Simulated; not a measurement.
# Ca2PF: lattice vibrations and screening

Aim: for Ca2PF, find the equilibrium cell, relax to small forces and stress, get the zone-centre modes and read the electric field gradients at the nuclei.

Computed with an electronic-structure code (DFT PBE, scalar-relativistic, plane waves, PAW, unless a step's input says otherwise).

### Step 1. The starting structure

Symmetry: R-3m, No. 166, trigonal system. Conventional cell: a = 3.756 Å, b = 3.756 Å, c = 18.512 Å, α = 90.00°, β = 90.00°, γ = 120.00°. Ca (site symmetry 3m) is surrounded by 3 P at 2.54 Å and 3 F at 2.79 Å. P (site symmetry -3m) has 6 Ca at 2.54 Å as nearest neighbours. Around F (site symmetry -3m) lie 6 Ca at 2.79 Å.

Coordinates:

```
Ca P F
1.0
     1.87805    1.08429    6.17081
    -1.87805    1.08429    6.17081
     0.00000   -2.16858    6.17081
Ca P F
2 1 1
Direct
  0.26140 0.26140 0.26140
  0.73860 0.73860 0.73860
  0.00000 0.00000 0.00000
  0.50000 0.50000 0.50000
```

The cell was made up by rule, so the compound may not exist in this form.

### Step 2. Quick check of gap, pressure and forces

input.yaml reads:

```yaml
crystal:
  lattice:
    - [1.8780461068, 1.0842904253, 6.1708117965]
    - [-1.8780461068, 1.0842904253, 6.1708117965]
    - [0.0, -2.1685808506, 6.1708117965]
  atoms:
    - { symbol: Ca, position: [0.261402, 0.261402, 0.261402] }
    - { symbol: Ca, position: [0.738598, 0.738598, 0.738598] }
    - { symbol: P, position: [0.0, 0.0, 0.0] }
    - { symbol: F, position: [0.5, 0.5, 0.5] }
basis:
  ecutwfc: 420
kpoints:
  mp_grid: { grid: [6, 6, 6] }
hamiltonian:
  xc: pbe
scf:
  occupations: { method: gaussian, width: 0.1 }
output:
  forces: true
  stress: true
  eigenvalues: true
```

The log of the run, cut to the lines that bear on the results:

```text
Warning: RAYON_NUM_THREADS=1 ignored (pool sized by the plan → 1); use --threads N
[...]
Pseudopotentials: kind: paw
Pseudopotential: Ca, paw, valence charge 10, recommended cutoff 420 eV (normal), Ca.paw
Pseudopotential: P, paw, valence charge 5, recommended cutoff 420 eV (normal), P.paw
Pseudopotential: F, paw, valence charge 7, recommended cutoff 420 eV (normal), F.paw
Functional definition: PBE
[...]
Crystal: 4 atoms, lattice volume = 75.395 Å³
Basis set: ecut = 420 eV, 1479 PW (Γ), FFT grids on a1−a3, a2−a3, a3, exchange–correlation on 54×54×90 points (8 copies of the dense FFT grid, shifted against one another)
Bands: 20, of which v1, the nominal top of the filled ones, is band 16 counted from 1 (15 counted from 0)
[...]
E sigma→0 (E₀):  -5201.959033 eV
Fermi energy:    8.187721 eV
[...]
--- Forces (eV/Å), atoms counted from 1 ---
  atom   1  Ca    -0.00000000     0.00000000    -3.17125686
  atom   2  Ca     0.00000000    -0.00000000     3.17125686
  atom   3  P      0.00000000    -0.00000000    -0.00000000
  atom   4  F     -0.00000000     0.00000000    -0.00000000
[...]
--- Stress (GPa, compression-positive) ---
       18.652779       0.000000       0.000000
        0.000000      18.652779      -0.000000
        0.000000      -0.000000      13.422995
  P = ⅓ Tr σ = 16.9095 GPa (169.095 kbar)
--- Band table (eV; the first three rows and the last of 32) ---
  k-point 0: bands = ["-31.8098", "-31.7594", "-15.6379", "-13.0988", "-12.8266", "-12.8266", "-12.7914", "-12.7777", "-12.7777", "-1.3788", "2.4158", "2.9425", "2.9425", "5.7913", "7.3868", "7.3868", "9.6880", "11.0366", "11.0366", "11.4106"]
[...]
```

Run time: 3.5 s. Hardware: 1 thread of an x86-64 CPU, shared host; peak memory 0.43 GiB.

The probe gives pressure 16.9 GPa, largest force 3.17 eV/Å, gap on this mesh 1.60 eV. With stress or forces this large, a rough relaxation on a coarse mesh goes ahead of the careful one.

### Step 3. Rough relaxation on the coarse mesh

Changes to input.yaml since step 2:

```diff
@@ -22 +22,6 @@
   eigenvalues: true
+relax:
+  adjacent_minimum: "off"
+  f_tol: 0.05
+  max_steps: 80
+  cell: { stress_tol: 0.5 }
```

The log of the run:

```text
Warning: RAYON_NUM_THREADS=1 ignored (pool sized by the plan → 1); use --threads N
basis.fft_grid_basis auto: the FFT boxes are laid along the combinations [[1, 0, -1], [0, 1, -1], [0, 0, 1]] of the cell's own vectors, 3.756, 3.756 and 6.541 Å long. The dense box has 27×27×45 points. Along the cell's own vectors, as sized, it would have 45×45×45, 2.78 times as many. Of the 12 symmetry operations that the crystal satisfies within crystal.symmetry.tolerance (time reversal apart; of a slab, those that keep its plane) the dense box along the cell's own vectors carries 12, and the one as laid loses 8 of those. basis.fft_grid_basis: typed keeps the cell's own vectors: state it where this run's energies or levels are differenced outside the engine with another run's, or held beside a run that keeps those vectors.
Engine: dft, x86_64-unknown-linux-gnu
[... 5 set-up lines as earlier in the session ...]
  parameter kappa = 0.804
  parameter beta = 0.06672455060314922
  exchange = pbe_x(kappa = kappa, mu = beta*pi^2/3)
  correlation = pbe_c(beta = beta)
Crystal: 4 atoms, lattice volume = 75.395 Å³
Basis set: ecut = 420 eV, 1479 PW (Γ), FFT grids on a1−a3, a2−a3, a3, exchange–correlation on 54×54×90 points (8 copies of the dense FFT grid, shifted against one another)
Bands: 20, of which v1, the nominal top of the filled ones, is band 16 counted from 1 (15 counted from 0)
Symmetry: 12 space group operations
Space group: R-3m (ITA 166), of the structure as read, at distance tolerance 4.2e-5 Å
k-points: 32 of 216
Non-local potential: Ca, projectors of the file, l = 0: 3, l = 1: 2, l = 2: 2
Non-local potential: P, projectors of the file, l = 0: 2, l = 1: 2, l = 2: 2
Non-local potential: F, projectors of the file, l = 0: 2, l = 1: 2, l = 2: 1
PAW form: soft (Blöchl's): semilocal exchange-correlation on the pseudo side does not see the compensation charge
PAW one-centre angular grid: Ca, 110 points (default); XC on 64 Gauss nodes
PAW one-centre angular grid: P, 110 points (default); XC on 64 Gauss nodes
PAW one-centre angular grid: F, 110 points (default); XC on 64 Gauss nodes
Initial density: superposition of atomic densities (neutral atoms: chi_scale 0, normalization atom), corrected by the library's trained network
Initial wavefunctions: pseudopotential atomic-orbital guess
Functional: x = pbe(κ = 0.804, μ = 0.2195149727645171), c = pbe(β = 0.06672455060314922)
SCF iter   1: F=—  HF=-5201.959286 eV  |F-HF|=—  |Δ(HF+E_count)|=         —  Δρ=2.02e-3  dr2=3.04e-3  ethr=1.77e-3  ⟨swp⟩=8.6  Hψ=3947  notcnv=0
preconditioner: auto → Resta (q_TF=auto, 2.365 Å⁻¹)  ε∞=3.0  [insulator: Δε(μ)=1.627 eV  Ē_g=15.994 eV  σ=0.100 eV  W_gap=1.00  n_scr=22 (ndim 8)  ℏωp=22.6 eV  f_vac=0.035  D(μ)=0.00/eV (n_scr^D=0)  ε∞_Penn≈3.0]
SCF iter   2: F=—  HF=-5201.959037 eV  |F-HF|=—  |Δ(HF+E_count)|=   2.49e-4  Δρ=1.10e-3  dr2=6.16e-4  ethr=9.49e-6  ⟨swp⟩=3.2  Hψ=1558  notcnv=0
SCF iter   3: F=—  HF=-5201.959013 eV  |F-HF|=—  |Δ(HF+E_count)|=   2.39e-5  Δρ=5.34e-4  dr2=1.32e-4  ethr=1.93e-6  ⟨swp⟩=2.0  Hψ=1088  notcnv=0
SCF iter   4: F=—  HF=-5201.959018 eV  |F-HF|=—  |Δ(HF+E_count)|=   4.66e-6  Δρ=1.34e-4  dr2=1.08e-5  ethr=4.12e-7  ⟨swp⟩=2.2  Hψ=870  notcnv=0
SCF iter   5: F=—  HF=-5201.959033 eV  |F-HF|=—  |Δ(HF+E_count)|=   1.54e-5  Δρ=2.60e-5  dr2=4.96e-7  ethr=3.37e-8  ⟨swp⟩=2.7  Hψ=982  notcnv=0
SCF iter   6: F=-5201.959033 eV  HF=-5201.959033 eV  |F-HF|=5.27e-9  |Δ(HF+E_count)|=   2.28e-7  Δρ=4.78e-6  dr2=2.40e-8  ethr=3.13e-10  ⟨swp⟩=8.2  Hψ=3420  notcnv=0
SCF 1 converged in 6 iterations: F = -5201.959033 eV  dr2 = 2.40e-8
relax step   1: F+E_penalty+E_count = -5201.95903321 eV  Δ(F+E_penalty+E_count) = +0.000e0 eV  max|allowed force component| = 3.171e0 eV/Å  Δτ_max = 0.0000 Å  P = +16.910 GPa  Ω = 75.395 Å³  (6 SCF iters, dr2 threshold 1.00e-7 eV, accepted)
Crystal: 4 atoms, lattice volume = 80.956 Å³
Basis set: ecut = 420 eV, 1569 PW (Γ), FFT grids on a1−a3, a2−a3, a3, exchange–correlation on 54×54×90 points (8 copies of the dense FFT grid, shifted against one another)
Initial density: handed on by an earlier stage of this run
Initial wavefunctions: those handed on with the density
SCF iter   1: F=—  HF=-5203.395766 eV  |F-HF|=—  |Δ(HF+E_count)|=         —  Δρ=3.03e-2  dr2=2.24e0  ethr=3.10e-3  ⟨swp⟩=8.8  Hψ=3814  notcnv=0
preconditioner: auto → Kerker (q_TF=auto, 2.337 Å⁻¹)  [metal: Δε(μ)=0.030 eV  Ē_g=7.278 eV  σ=0.100 eV  W_gap=0.17  n_scr=22 (ndim 8)  ℏωp=15.4 eV  f_vac=0.000  D(μ)=1.87/eV (n_scr^D=16)]
SCF iter   2: F=—  HF=-5203.061999 eV  |F-HF|=—  |Δ(HF+E_count)|=   3.34e-1  Δρ=1.39e-2  dr2=6.23e-1  ethr=3.10e-3  ⟨swp⟩=2.1  Hψ=1044  notcnv=0
preconditioner: auto → Resta (q_TF=auto, 2.337 Å⁻¹)  ε∞=5.5  [insulator: Δε(μ)=0.116 eV  Ē_g=7.296 eV  σ=0.100 eV  W_gap=0.59  n_scr=22 (ndim 8)  ℏωp=15.4 eV  f_vac=0.000  D(μ)=0.40/eV (n_scr^D=0)  ε∞_Penn≈5.5]
SCF iter   3: F=—  HF=-5202.919819 eV  |F-HF|=—  |Δ(HF+E_count)|=   1.42e-1  Δρ=6.47e-3  dr2=9.30e-2  ethr=1.95e-3  ⟨swp⟩=3.2  Hψ=1082  notcnv=0
SCF iter   4: F=—  HF=-5202.895146 eV  |F-HF|=—  |Δ(HF+E_count)|=   2.47e-2  Δρ=4.76e-3  dr2=2.16e-2  ethr=2.91e-4  ⟨swp⟩=2.1  Hψ=1212  notcnv=0
SCF iter   5: F=—  HF=-5202.887988 eV  |F-HF|=—  |Δ(HF+E_count)|=   7.16e-3  Δρ=1.27e-3  dr2=1.25e-3  ethr=6.75e-5  ⟨swp⟩=2.1  Hψ=1122  notcnv=0
SCF iter   6: F=—  HF=-5202.888423 eV  |F-HF|=—  |Δ(HF+E_count)|=   4.36e-4  Δρ=2.48e-4  dr2=7.00e-5  ethr=3.91e-6  ⟨swp⟩=2.0  Hψ=862  notcnv=0
SCF iter   7: F=—  HF=-5202.888472 eV  |F-HF|=—  |Δ(HF+E_count)|=   4.85e-5  Δρ=7.21e-5  dr2=7.69e-6  ethr=2.19e-7  ⟨swp⟩=2.4  Hψ=981  notcnv=0
SCF iter   8: F=—  HF=-5202.888479 eV  |F-HF|=—  |Δ(HF+E_count)|=   7.35e-6  Δρ=2.24e-5  dr2=5.58e-7  ethr=2.40e-8  ⟨swp⟩=2.1  Hψ=1056  notcnv=0
SCF iter   9: F=-5202.888480 eV  HF=-5202.888480 eV  |F-HF|=1.00e-8  |Δ(HF+E_count)|=   2.71e-7  Δρ=4.99e-6  dr2=2.60e-8  ethr=1.25e-9  ⟨swp⟩=8.0  Hψ=3246  notcnv=0
SCF 2 converged in 9 iterations: F = -5202.888480 eV  dr2 = 2.60e-8
relax step   2: F+E_penalty+E_count = -5202.88847959 eV  Δ(F+E_penalty+E_count) = -9.294e-1 eV  max|allowed force component| = 1.650e-2 eV/Å  Δτ_max = 0.1950 Å  P = +3.516 GPa  Ω = 80.956 Å³  energy of the carried Pulay correction = -5.510e-3 eV  (9 SCF iters, dr2 threshold 4.00e-7 eV, accepted)
Crystal: 4 atoms, lattice volume = 84.507 Å³
Basis set: ecut = 420 eV, 1657 PW (Γ), FFT grids on a1−a3, a2−a3, a3, exchange–correlation on 54×54×90 points (8 copies of the dense FFT grid, shifted against one another)
iter 1 solved again at ethr=2.47e-4 eV; its pass at ethr=3.10e-3 eV (dr2=7.90e-2 eV) is discarded
SCF iter   1: F=—  HF=-5203.030168 eV  |F-HF|=—  |Δ(HF+E_count)|=         —  Δρ=8.38e-3  dr2=7.92e-2  ethr=2.47e-4  ⟨swp⟩=1.2  Hψ=4922  notcnv=0
preconditioner: auto → Resta (q_TF=auto, 2.321 Å⁻¹)  ε∞=5.3  [insulator: Δε(μ)=1.097 eV  Ē_g=7.290 eV  σ=0.100 eV  W_gap=1.00  n_scr=22 (ndim 8)  ℏωp=15.1 eV  f_vac=0.008  D(μ)=0.00/eV (n_scr^D=0)  ε∞_Penn≈5.3]
SCF iter   2: F=—  HF=-5203.014646 eV  |F-HF|=—  |Δ(HF+E_count)|=   1.55e-2  Δρ=4.80e-3  dr2=1.90e-2  ethr=2.47e-4  ⟨swp⟩=2.0  Hψ=1017  notcnv=0
SCF iter   3: F=—  HF=-5203.011502 eV  |F-HF|=—  |Δ(HF+E_count)|=   3.14e-3  Δρ=2.03e-3  dr2=8.17e-3  ethr=5.93e-5  ⟨swp⟩=2.0  Hψ=1072  notcnv=0
SCF iter   4: F=—  HF=-5203.009576 eV  |F-HF|=—  |Δ(HF+E_count)|=   1.93e-3  Δρ=5.37e-4  dr2=2.78e-4  ethr=2.55e-5  ⟨swp⟩=2.3  Hψ=943  notcnv=0
SCF iter   5: F=—  HF=-5203.009615 eV  |F-HF|=—  |Δ(HF+E_count)|=   3.85e-5  Δρ=1.05e-4  dr2=1.64e-5  ethr=8.69e-7  ⟨swp⟩=2.8  Hψ=1086  notcnv=0
SCF iter   6: F=—  HF=-5203.009621 eV  |F-HF|=—  |Δ(HF+E_count)|=   5.82e-6  Δρ=3.27e-5  dr2=1.15e-6  ethr=5.13e-8  ⟨swp⟩=2.0  Hψ=1054  notcnv=0
SCF iter   7: F=-5203.009622 eV  HF=-5203.009622 eV  |F-HF|=3.24e-9  |Δ(HF+E_count)|=   1.10e-6  Δρ=9.62e-6  dr2=1.69e-7  ethr=1.25e-9  ⟨swp⟩=9.2  Hψ=3293  notcnv=0
SCF 3 converged in 7 iterations: F = -5203.009622 eV  dr2 = 1.69e-7
relax step   3: F+E_penalty+E_count = -5203.00962187 eV  Δ(F+E_penalty+E_count) = -1.211e-1 eV  max|allowed force component| = 2.410e-1 eV/Å  Δτ_max = 0.0198 Å  P = +0.874 GPa  Ω = 84.507 Å³  energy of the carried Pulay correction = -8.829e-3 eV  (7 SCF iters, dr2 threshold 4.00e-7 eV, accepted)
[... 11 lines left out ...]
relax step   4: F+E_penalty+E_count = -5203.01500956 eV  Δ(F+E_penalty+E_count) = -5.388e-3 eV  max|allowed force component| = 7.119e-2 eV/Å  Δτ_max = 0.0129 Å  P = +0.172 GPa  Ω = 85.101 Å³  energy of the carried Pulay correction = -9.370e-3 eV  (6 SCF iters, dr2 threshold 4.00e-7 eV, accepted)
[... 10 lines left out ...]
relax step   5: F+E_penalty+E_count = -5203.01549922 eV  Δ(F+E_penalty+E_count) = -4.897e-4 eV  max|allowed force component| = 4.355e-3 eV/Å  Δτ_max = 0.0070 Å  P = -0.014 GPa  Ω = 85.150 Å³  energy of the carried Pulay correction = -9.415e-3 eV  (6 SCF iters, dr2 threshold 3.17e-7 eV, accepted)
[... 11 lines left out ...]
relax step   6: F+E_penalty+E_count = -5203.04694161 eV  Δ(F+E_penalty+E_count) = -3.144e-2 eV  max|allowed force component| = 2.865e-3 eV/Å  Δτ_max = 0.0000 Å  P = +0.564 GPa  Ω = 85.150 Å³  stress off target by 7.72e-1 GPa  SCF on the basis re-selected at this cell (its energy is not comparable with the rows above)  (6 SCF iters)
[... 11 lines left out ...]
relax step   7: F+E_penalty+E_count = -5203.04908974 eV  Δ(F+E_penalty+E_count) = -2.148e-3 eV  max|allowed force component| = 3.818e-4 eV/Å  Δτ_max = 0.0012 Å  P = +0.132 GPa  Ω = 85.827 Å³  energy of the carried Pulay correction = -6.064e-4 eV  (5 SCF iters, dr2 threshold 4.00e-7 eV, accepted)
iter 1 solved again at ethr=5.83e-7 eV; its pass at ethr=3.10e-3 eV (dr2=1.86e-4 eV) is discarded
SCF iter   1: F=—  HF=-5203.049636 eV  |F-HF|=—  |Δ(HF+E_count)|=         —  Δρ=5.79e-5  dr2=6.85e-7  ethr=5.83e-7  ⟨swp⟩=3.1  Hψ=5614  notcnv=0
preconditioner: auto → Resta (q_TF=auto, 2.315 Å⁻¹)  ε∞=5.5  [insulator: Δε(μ)=1.168 eV  Ē_g=7.085 eV  σ=0.100 eV  W_gap=1.00  n_scr=22 (ndim 8)  ℏωp=15.0 eV  f_vac=0.000  D(μ)=0.00/eV (n_scr^D=0)  ε∞_Penn≈5.5]
SCF iter   2: F=—  HF=-5203.049653 eV  |F-HF|=—  |Δ(HF+E_count)|=   1.75e-5  Δρ=2.77e-5  dr2=2.69e-7  ethr=2.14e-9  ⟨swp⟩=2.2  Hψ=1109  notcnv=0
SCF iter   3: F=—  HF=-5203.049654 eV  |F-HF|=—  |Δ(HF+E_count)|=   1.34e-6  Δρ=1.30e-5  dr2=8.43e-8  ethr=8.41e-10  ⟨swp⟩=2.0  Hψ=973  notcnv=0
SCF iter   4: F=—  HF=-5203.049654 eV  |F-HF|=—  |Δ(HF+E_count)|=   3.78e-8  Δρ=2.61e-6  dr2=1.04e-8  ethr=2.63e-10  ⟨swp⟩=2.1  Hψ=1029  notcnv=0
SCF iter   5: F=-5203.049655 eV  HF=-5203.049655 eV  |F-HF|=1.64e-11  |Δ(HF+E_count)|=   9.56e-9  Δρ=7.68e-7  dr2=1.14e-9  ethr=1.25e-11  ⟨swp⟩=7.7  Hψ=3051  notcnv=0
SCF 8 converged in 5 iterations: F = -5203.049655 eV  dr2 = 1.14e-9
relax step   8: F+E_penalty+E_count = -5203.04965451 eV  Δ(F+E_penalty+E_count) = -5.648e-4 eV  max|allowed force component| = 8.808e-4 eV/Å  Δτ_max = 0.0000 Å  P = +0.137 GPa  Ω = 85.827 Å³  stress off target by 1.85e-1 GPa  SCF on the basis re-selected at this cell (its energy is not comparable with the rows above)  (5 SCF iters)
basis re-selected at this cell: Δ(F+E_penalty+E_count) = -5.648e-4 eV, ΔP = +0.004 GPa vs the last step (what re-selecting the basis moved, of the pressure what is left beyond the Pulay correction that the steps carried, after the strain that the cell walked since its last selection, with what the two solves' SCF thresholds leave and, on support functions, any second-order correction that the steps lacked; it is no measure of the basis error at this ecutwfc). This SCF's stress stands 1.85e-1 GPa from its target on what of the cell is left free (relax.cell.stress_tol is 5.00e-1 GPa) and its largest allowed force component is 8.81e-4 eV/Å (relax.f_tol is 5.00e-2 eV/Å): within both
SCF converged after 5 iterations
Free energy (F): -5203.049655 eV
Harris-Foulkes:  -5203.049655 eV  (|F-HF|=1.64e-11)
Internal energy: -5203.049655 eV  (E = F + TS)
E sigma→0 (E₀):  -5203.049655 eV
Fermi energy:    7.153989 eV
--- Per-component energies (eV) ---
  E_band       = -308.773438
  E_kinetic    = 834.299956
  E_local      = -2143.715665  (includes V_loc(G=0)·N_el)
  E_nonlocal   = 234.835839
  E_hartree    = 738.155304
  E_xc         = -418.061812
  E_vxc        = -508.314597  (∫ρ·V_xc dr)
  E_paw        = -2486.228040  (= ΣΔE_a)
  E_vpaw       = -202.191214  (= ΣTr[D̂ρ^β])
  E_aug_tail   = 0.002041  (compensation charges beyond the density's cutoff)
  E_ewald      = -1962.337276
  E_smearing   = -0.000000  (= −TS)
  E_closure    = 0.000000  (closes the sum)
  Σ components = -5203.049655   (vs F -5203.049655, Δ=0.00e0)
--- Forces (eV/Å), atoms counted from 1 ---
  atom   1  Ca     0.00000000    -0.00000000     0.00088082
  atom   2  Ca    -0.00000000     0.00000000    -0.00088082
  atom   3  P     -0.00000000     0.00000000     0.00000000
  atom   4  F     -0.00000000     0.00000000     0.00000000
  max |Σ_I F_I| component: 1.08e-19 eV/Å
--- Stress (GPa, compression-positive) ---
        0.184546       0.000000      -0.000000
        0.000000       0.184546       0.000000
       -0.000000       0.000000       0.040492
  P = ⅓ Tr σ = 0.1365 GPa (1.365 kbar)
--- Band table (eV; the first three rows and the last of 32) ---
  k-point 0: bands = ["-33.7442", "-33.7216", "-17.0228", "-14.8766", "-14.7397", "-14.7220", "-14.7220", "-14.6913", "-14.6913", "-2.1078", "1.2324", "1.3340", "1.3340", "5.1467", "6.5662", "6.5662", "7.7342", "9.6411", "9.6411", "10.3320"]
  k-point 1: bands = ["-33.7410", "-33.7216", "-17.0212", "-14.8822", "-14.7493", "-14.7425", "-14.7255", "-14.6986", "-14.6927", "-1.9807", "1.2666", "1.3138", "1.3245", "5.1968", "5.8065", "6.4621", "8.1719", "9.4378", "10.0463", "10.6062"]
  k-point 2: bands = ["-33.7337", "-33.7226", "-17.0190", "-14.8699", "-14.7868", "-14.7776", "-14.7311", "-14.7145", "-14.7055", "-1.6861", "1.1172", "1.3042", "1.4138", "4.8594", "5.4026", "6.2960", "8.7434", "9.0947", "10.3831", "10.9129"]
  k-point 31: bands = ["-33.7336", "-33.7322", "-17.0223", "-14.8573", "-14.7609", "-14.7079", "-14.7079", "-14.7056", "-14.7056", "-2.1205", "1.3448", "1.3448", "1.5179", "4.3279", "6.4955", "6.4955", "8.9719", "9.5073", "10.2576", "10.2576"]
--- Relaxed structure (6 steps of the walk, 6 accepted, 2 SCFs on fresh bases) ---
  F+E_penalty+E_count = -5203.04965451 eV   max|allowed force component| = 8.808e-4 eV/Å   (the final SCF, on the basis selected at the relaxed cell)
  cell:  # Å, volume = 85.8265 Å³
    - [2.035709292698231, 1.175317308131146, 5.978599327772667]
    - [-2.035709292698231, 1.175317308131146, 5.978599327772667]
    - [2.4116351477899215e-17, -2.350634616262292, 5.978599327772667]
  atoms:
    - { symbol: Ca, position: [0.25092835477255826, 0.25092835477255826, 0.25092835477255826] }
    - { symbol: Ca, position: [0.7490716452274417, 0.7490716452274417, 0.7490716452274417] }
    - { symbol: P, position: [3.016157015984604e-19, 3.016157015984752e-19, 3.0161570159846764e-19] }
    - { symbol: F, position: [0.49999999999999994, 0.49999999999999994, 0.49999999999999994] }
```

Run time: 29 s. Hardware: 1 thread of an x86-64 CPU, shared host; peak memory 0.47 GiB.

The steps of the relaxation:

| step | energy from step 1 (eV/cell) | largest force component (eV/Å) | pressure (GPa) | volume (Å³) |
| --- | --- | --- | --- | --- |
| 1 | 0.0000 | 3.1713 | 16.91 | 75.40 |
| 2 | -0.9294 | 0.0165 | 3.52 | 80.96 |
| 3 | -1.0506 | 0.2410 | 0.87 | 84.51 |
| 4 | -1.0560 | 0.0712 | 0.17 | 85.10 |
| 5 | -1.0565 | 0.0044 | -0.01 | 85.15 |
| 6 | -1.0879 | 0.0029 | 0.56 | 85.15 |
| 7 | -1.0901 | 0.0004 | 0.13 | 85.83 |
| 8 | -1.0906 | 0.0009 | 0.14 | 85.83 |

Step 1 is the start. Steps 6, 8 each repeat the geometry before them on a plane-wave basis chosen anew, so the energy can jump there without any move.

Lengths and angles in the start's conventional setting:

|  | before | after | change |
| --- | --- | --- | --- |
| a (Å) | 3.756 | 4.071 | +8.4 % |
| b (Å) | 3.756 | 4.071 | +8.4 % |
| c (Å) | 18.512 | 17.936 | -3.1 % |
| volume (Å³/atom) | 18.85 | 21.46 | +13.8 % |
| shortest distance (Å) | 2.545 | 2.777 | +9.1 % |
| space group (0.01 Å) | R-3m | R-3m | same |

The run keeps the 12 symmetry operations of the start, so it could not have lowered the symmetry.

[end of part 1 of 4]
